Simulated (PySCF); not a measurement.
**InH2Cl (SMILES [H][In]([H])[Cl]) at CISD/STO-3G**

What is the vertical singlet–triplet gap of InH2Cl at CISD/STO-3G? 

The calculation is run with PySCF 2.14.0.

3 further runs of the same task are left out: 3 set aside as unsound or not needed.

## (1) Starting point

The species is InH2Cl (4 atoms), meant as a singlet with charge 0. As SMILES, `[H][In]([H])[Cl]`. Geometry: a GFN2-xTB relaxation, a rough one for these elements and not checked as a minimum.

Bond lengths: In1–Cl4 2.278 Å, In1–H2 1.713 Å, In1–H3 1.713 Å. Angles: H2–In1–Cl4 120.3°, H3–In1–Cl4 120.3°, H2–In1–H3 119.4°.

## (2) A single-point energy at CISD/STO-3G

job.py reads:

```python
from pyscf import gto, scf, ci

mol = gto.M(
    atom='''
In   0.070210   0.117850  -0.000370
H    1.783010   0.101380   0.011370
H   -0.755080   1.618480  -0.019870
Cl  -1.098140  -1.837720   0.008870
''',
    basis='sto-3g',
    verbose=4,
    charge=0,
    max_memory=1860,
    spin=0,
)

calc0 = scf.RHF(mol)
calc0.conv_tol = 1e-10
calc0.kernel()
if not calc0.converged:
    calc0 = calc0.newton().run(calc0.mo_coeff, calc0.mo_occ)

cisd = ci.CISD(calc0, frozen=23)
cisd.kernel()
etot = cisd.e_tot
print('E(%s) = %.9f' % ('CISD', etot))
```

The run is started by

```console
OMP_NUM_THREADS=1 python job.py
```

The log of the run:

```text
PySCF version 2.14.0

[INPUT] num. atoms = 4
[INPUT] num. electrons = 68
[INPUT] charge = 0
[INPUT] spin (= nelec alpha-beta = 2S) = 0
[INPUT] symmetry False subgroup None
[INPUT] Mole.unit = angstrom
[INPUT] Symbol           X                Y                Z      unit          X                Y                Z       unit  Magmom
[INPUT]  1 In     0.070210000000   0.117850000000  -0.000370000000 AA    0.132677671206   0.222704223780  -0.000699198666 Bohr   0.0
[INPUT]  2 H      1.783010000000   0.101380000000   0.011370000000 AA    3.369400577361   0.191580434508   0.021486186036 Bohr   0.0
[INPUT]  3 H     -0.755080000000   1.618480000000  -0.019870000000 AA   -1.426894402137   3.058483938086  -0.037548858095 Bohr   0.0
[INPUT]  4 Cl    -1.098140000000  -1.837720000000   0.008870000000 AA   -2.075183846430  -3.472787493636   0.016761870725 Bohr   0.0

nuclear repulsion = 229.139901001303
number of shells = 18
number of NR pGTOs = 114
number of NR cGTOs = 38
basis = sto-3g
ecp = {}

******** <class 'pyscf.scf.hf.RHF'> ********
method = RHF
initial guess = minao
damping factor = 0
level_shift factor = 0
DIIS = <class 'pyscf.scf.diis.CDIIS'>
diis_start_cycle = 1
diis_space = 8
diis_damp = 0
SCF conv_tol = 1e-10
SCF conv_tol_grad = None
SCF max_cycles = 50
direct_scf = True
direct_scf_tol = 1e-13
Set gradient conv threshold to 1e-05
Initial guess from minao.
init E= -6122.72923426529
  HOMO = -0.58904687860821  LUMO = -0.238680751482073  gap/eV = 9.53395
cycle= 1 E= -6138.65592443227  delta_E= -15.9  |g|= 0.296  |ddm|= 2.22
  HOMO = -0.307397441274492  LUMO = 0.200356258230487  gap/eV = 13.81668
cycle= 2 E= -6138.69037480941  delta_E= -0.0345  |g|= 0.0383  |ddm|= 0.542
  HOMO = -0.319487236226763  LUMO = 0.188514450074942  gap/eV = 13.82343
cycle= 3 E= -6138.6914454182  delta_E= -0.00107  |g|= 0.00899  |ddm|= 0.104
  HOMO = -0.320475142153337  LUMO = 0.189063010213541  gap/eV = 13.86524
cycle= 4 E= -6138.6915119738  delta_E= -6.66e-05  |g|= 0.00111  |ddm|= 0.0323
  HOMO = -0.320535556920249  LUMO = 0.189060038835892  gap/eV = 13.86680
cycle= 5 E= -6138.69151314861  delta_E= -1.17e-06  |g|= 0.000246  |ddm|= 0.00422
  HOMO = -0.320546859784071  LUMO = 0.189051825600085  gap/eV = 13.86689
cycle= 6 E= -6138.69151321187  delta_E= -6.33e-08  |g|= 2.27e-05  |ddm|= 0.00112
  HOMO = -0.320545633386896  LUMO = 0.189056231515159  gap/eV = 13.86697
cycle= 7 E= -6138.69151321236  delta_E= -4.9e-10  |g|= 3.06e-06  |ddm|= 9.11e-05
  HOMO = -0.320545176853946  LUMO = 0.189055790266395  gap/eV = 13.86695
cycle= 8 E= -6138.69151321238  delta_E= -1.82e-11  |g|= 6.22e-07  |ddm|= 1.2e-05
  HOMO = -0.32054521227584  LUMO = 0.189055877865057  gap/eV = 13.86695
Extra cycle  E= -6138.69151321238  delta_E= -6.37e-12  |g|= 2.69e-07  |ddm|= 1.6e-06
converged SCF energy = -6138.69151321238

******** <class 'pyscf.ci.cisd.RCISD'> ********
CISD nocc = 11, nmo = 15
frozen orbitals 23
max_cycle = 50
direct = 0
conv_tol = 1e-09
max_cycle = 50
max_space = 12
lindep = 0
nroots = 1
Init t2, MP2 energy = -0.0310884364427362
RCISD converged
E(RCISD) = -6138.735659912347  E_corr = -0.04414669996314599
E(CISD) = -6138.735659912
```

Wall time 0.87 s (1 thread of Intel Xeon Platinum 8488C (Sapphire Rapids), shared host); peak memory 0.11 GiB.

## (3) The triplet, same level

calc.py reads:

```python
from pyscf import gto, ci

mol = gto.Mole()
mol.atom = '''
In     0.132678     0.222704    -0.000699
H      3.369401     0.191580     0.021486
H     -1.426894     3.058484    -0.037549
Cl    -2.075184    -3.472787     0.016762
'''
mol.spin = 2
mol.unit = 'bohr'
mol.max_memory = 1860
mol.basis = 'sto-3g'
mol.verbose = 3
mol.build()

myscf = mol.UHF()
myscf.conv_tol = 1e-10
myscf.kernel()
if not myscf.converged:
    myscf = myscf.newton().run(myscf.mo_coeff, myscf.mo_occ)

cisd = ci.CISD(myscf, frozen=23)
cisd.kernel()
energy = cisd.e_tot
print('E(%s) = %.9f' % ('CISD', energy))
```

The run is started by

```console
OMP_NUM_THREADS=1 python calc.py
```

The log of the run:

```text
WARN: HOMO -0.238680743639969 >= LUMO -0.589046860443982

converged SCF energy = -6138.46358890903  <S^2> = 2.0365871  2S+1 = 3.024293
E(UCISD) = -6138.521694607972  E_corr = -0.0581056989427394
E(CISD) = -6138.521694608
```

Run time: 1.8 s. Hardware: 1 thread of Intel Xeon Platinum 8488C (Sapphire Rapids), shared host; peak memory 0.12 GiB.

## (4) Results

Level: CISD/STO-3G, 23 core orbitals frozen.

```
                                                           quantity           value
                                              singlet: total energy  -6138.73566 Eh
                      singlet: dipole moment (Hartree–Fock density)          2.76 D
                       singlet: HOMO energy (Hartree–Fock orbitals)        -8.72 eV
                       singlet: LUMO energy (Hartree–Fock orbitals)         5.14 eV
                     singlet: HOMO–LUMO gap (Hartree–Fock orbitals)        13.87 eV
              singlet: correlation energy (23 core orbitals frozen)       -44.1 mEh
                                              triplet: total energy  -6138.52169 Eh
                      triplet: dipole moment (Hartree–Fock density)          3.92 D
triplet: HOMO energy (Hartree–Fock orbitals) (highest over α and β)        -2.61 eV
 triplet: LUMO energy (Hartree–Fock orbitals) (lowest over α and β)        -0.78 eV
              triplet: correlation energy (23 core orbitals frozen)       -58.1 mEh
                         triplet: ⟨S²⟩ of the reference determinant           2.037
                   vertical energy of the triplet above the singlet        5.822 eV
```

At this shape the triplet lies 5.82 eV (134 kcal/mol) above the singlet. In a minimal basis such a difference can be off by several eV, whatever the method. Mulliken charges (singlet) of the mean-field density run from -0.48 on Cl4 to +0.85 on In1; they depend strongly on the basis. Relativity is left out (singlet) although the molecule holds a heavy atom. Mulliken charges (triplet) of the mean-field density run from -0.44 on Cl4 to +0.46 on In1. Relativity is left out (triplet) although the molecule holds a heavy atom.
